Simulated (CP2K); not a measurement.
# HfGe in CP2K: the effect of functional

The system is HfGe.

```
CELL_PARAMETERS angstrom
3.21967 0.00000 0.00000
0.00000 3.21967 0.00000
0.00000 0.00000 4.10843
ATOMIC_POSITIONS crystal
Hf 0.50000 0.50000 0.00000
Ge 0.00000 0.00000 0.00000
```

The cell was built by a generator and needn't be a form met in nature.

Alike in all runs:

| Item | Value |
| --- | --- |
| Program | CP2K 2026.2 |
| Task | band structure |
| Potentials or basis | POTENTIAL_UZH Hf GTH-PBE-q12, Ge GTH-PBE-q4; TZVP-MOLOPT-PBE-GTH basis |
| Density cutoff | 9184 eV |
| k mesh | 8 × 8 × 7 |
| Occupations | fermi-dirac, width 0.05 eV |
| Spin | no spin polarisation |

| functional | pressure (GPa) |
| --- | --- |
| PBE | 61.6 |
| LDA | 57.6 |
| PBEsol | 59.2 |
| revPBE | 62.6 |
| vdW-DF-cx | ? |
| PW91 | 61.5 |
| SCAN | 62.5 |

Task: What does the run with functional vdW-DF-cx give?

Result: Pressure 59.9 GPa.

Caveats: the pressure on the cell as given is tens of GPa; the basis of atomic orbitals isn't converged, which shifts pressures, moduli and gaps; the potentials were made for another functional, which shifts forces and pressure (some runs).

Wall times with 2 atoms in the input: LDA band structure, 33 s; PBE band structure, 34 s; PW91 band structure, 34 s; revPBE band structure, 35 s; PBEsol band structure, 35 s; vdW-DF-cx band structure, 36 s; SCAN band structure, 1.7 min. They ran on one thread of Arm Neoverse V2. This isn't a like-for-like benchmark. The hosts were shared with other jobs, which can slow a run.
